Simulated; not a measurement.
**Sr3BP: one candidate of a structure search**

The task: take a trial cell of Sr3BP to zero force and stress.

Program: an electronic-structure code. Level of theory: DFT PBE, scalar-relativistic, plane waves, PAW. These are calculated values, not measurements.

1 further run of the same task is left out (it didn't finish).

### 1 The system as given

Symmetry: R-3c, No. 167, trigonal system. The conventional cell has a = 7.765 Å, b = 7.765 Å, c = 19.020 Å, α = 90.00°, β = 90.00°, γ = 120.00°. Around Sr (site symmetry 2) lie 2 B at 2.81 Å and 1 P at 3.26 Å. B (site symmetry -3) has 6 Sr at 2.81 Å in its first shell of neighbours. Around P (site symmetry 32) lie 3 Sr at 3.26 Å.

As a file:

```
CELL_PARAMETERS angstrom
3.88254 2.24158 6.34016
-3.88254 2.24158 6.34016
0.00000 -4.48317 6.34016
ATOMIC_POSITIONS crystal
Sr 0.82956 0.25000 0.67044
Sr 0.67044 0.82956 0.25000
Sr 0.25000 0.67044 0.82956
Sr 0.17044 0.75000 0.32956
Sr 0.32956 0.17044 0.75000
Sr 0.75000 0.32956 0.17044
B 0.50000 0.50000 0.50000
B 0.00000 0.00000 0.00000
P 0.75000 0.75000 0.75000
P 0.25000 0.25000 0.25000
```

A structure generator made this guess: antiperovskite family, tilts a-a-a- (R-3c, No. 167). Lengths come from tabulated atomic sizes and are only a guess.

### 2 Probe: one point on a coarse mesh

Contents of input.yaml:

```yaml
crystal:
  lattice:
    - [3.88253738, 2.241584, 6.34015699]
    - [-3.88253738, 2.241584, 6.34015699]
    - [0.0, -4.483168, 6.34015699]
  atoms:
    - { symbol: Sr, position: [0.82955715, 0.25, 0.67044285] }
    - { symbol: Sr, position: [0.67044285, 0.82955715, 0.25] }
    - { symbol: Sr, position: [0.25, 0.67044285, 0.82955715] }
    - { symbol: Sr, position: [0.17044285, 0.75, 0.32955715] }
    - { symbol: Sr, position: [0.32955715, 0.17044285, 0.75] }
    - { symbol: Sr, position: [0.75, 0.32955715, 0.17044285] }
    - { symbol: B, position: [0.5, 0.5, 0.5] }
    - { symbol: B, position: [0.0, 0.0, 0.0] }
    - { symbol: P, position: [0.75, 0.75, 0.75] }
    - { symbol: P, position: [0.25, 0.25, 0.25] }
basis:
  ecutwfc: 420
kpoints:
  mp_grid: { grid: [4, 4, 4] }
hamiltonian:
  xc: pbe
scf:
  occupations: { method: gaussian, width: 0.1 }
  lower_state_search: "off"
output:
  forces: true
  stress: true
  eigenvalues: true
```

On the command line:

```console
> dft run input.yaml --threads 1 --pin off --max-ram 2560MiB --backend cpu --events-out ev --progress --plain --runs-dir out
```

The log of the run (excerpt; [...] marks lines left out):

```text
[...]
SCF converged after 8 iterations
Free energy (F): -23088.563198 eV
[...]
E sigma→0 (E₀):  -23088.543774 eV
Entropy (-TS):   -0.038847 eV (-3.885 meV/atom)
Fermi energy:    5.636941 eV
[...]
--- Forces (eV/Å), atoms counted from 1 ---
  atom   1  Sr     0.16999678     0.29444306     0.00000000
  atom   2  Sr    -0.33999357    -0.00000000    -0.00000000
  atom   3  Sr     0.16999678    -0.29444306     0.00000000
  atom   4  Sr    -0.16999678    -0.29444306    -0.00000000
  atom   5  Sr     0.33999357     0.00000000     0.00000000
  atom   6  Sr    -0.16999678     0.29444306    -0.00000000
  atom   7  B      0.00000000     0.00000000     0.00000000
  atom   8  B      0.00000000    -0.00000000    -0.00000000
[...]
--- Stress (GPa, compression-positive) ---
       -2.460703       0.000000      -0.000000
        0.000000      -2.460703       0.000000
       -0.000000       0.000000      -2.206769
  P = ⅓ Tr σ = -2.3761 GPa (-23.761 kbar)
--- Band table (eV; the first three rows and the last of 13) ---
[...]
```

It took 26 s on 1 thread of Intel Xeon at 2.50GHz (Skylake/Cascade Lake), shared host; peak memory 0.6 GiB.

From the probe: pressure -2.4 GPa, largest force 0.34 eV/Å, gap on this mesh none (metal). The relaxation goes to the converged mesh at once.

(Continued in part 2 of 3.)
